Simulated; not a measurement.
# KFe2Se2: the cost of one run

Method: DFT PBEsol, scalar-relativistic, plane waves, PAW.

A COD entry behind a cell of this session may itself be a prediction, so a difference from it is no test against experiment.

1 further run of the same task is left out (set aside as unsound or not needed).

### 1 Starting point

The structure is orthorhombic, space group Fmmm (No. 69). Conventional cell: a = 5.654 Å, b = 5.682 Å, c = 13.643 Å, α = 90.00°, β = 90.00°, γ = 90.00°. Around K (site symmetry mmm) lie 8 Se at 3.43 to 3.44 Å. Cu (site symmetry 222) is surrounded by 4 Se at 2.48 Å and 4 Cu at 2.83 to 2.84 Å. Se (site symmetry mm2) is surrounded by 4 Cu at 2.48 Å and 4 K at 3.43 to 3.44 Å.

Coordinates:

```
K Cu Se
1.0
     0.00000    2.84100    6.82150
     2.82700    0.00000    6.82150
     2.82700    2.84100    0.00000
K Cu Se
1 2 2
Cartesian
  2.8270 2.8410 6.8215
  1.4135 1.4205 3.4108
  4.2405 4.2615 10.2323
  2.8270 2.8410 1.9482
  2.8270 2.8410 11.6948
```

The structure comes from the Crystallography Open Database.

### 2 Substitution of an element, cell strained: Cu → Fe, first probe

Against the listed cell: Fe takes all sites of Cu, and lengths are scaled by 1.000 as a first guess of the size; strain xx, yy, zz, yz, xz, xy = +0.6, -2.7, +0.1, +0.0, +0.0, +0.0 %; atoms moved by 0.10 Å root mean square, at most 0.16 Å.

Input file input.yaml:

```yaml
crystal:
  lattice:
    - [0.0, 2.76545781, 6.825388255]
    - [2.84464048, 0.0, 6.825388255]
    - [2.84464048, 2.76545781, 0.0]
  atoms:
    - { symbol: K, position: [0.5, 0.5, 0.5] }
    - { symbol: Fe, position: [0.25, 0.25, 0.25], spin: 4.0 }
    - { symbol: Fe, position: [0.75, 0.75, 0.75], spin: 4.0 }
    - { symbol: Se, position: [0.1312106221, 0.1312106221, 0.8687893779] }
    - { symbol: Se, position: [0.8687893779, 0.8687893779, 0.1312106221] }
basis:
  ecutwfc: 420
kpoints:
  mp_grid: { grid: [6, 6, 6] }
hamiltonian:
  xc: pbesol
scf:
  occupations: { method: gaussian, width: 0.1 }
  lower_state_search: "off"
output:
  forces: true
  stress: true
  eigenvalues: true
  populations: true
magnetization:
  spin_polarized: true
```

Command:

```console
> dft run input.yaml --threads 1 --pin off --max-ram 2560MiB --backend cpu --events-out ev --progress --plain --runs-dir out
```

Q: Estimate wall time and peak memory on 1 thread of Arm Neoverse V2, shared host.

About 40 s, with a peak of 0.63 GiB.
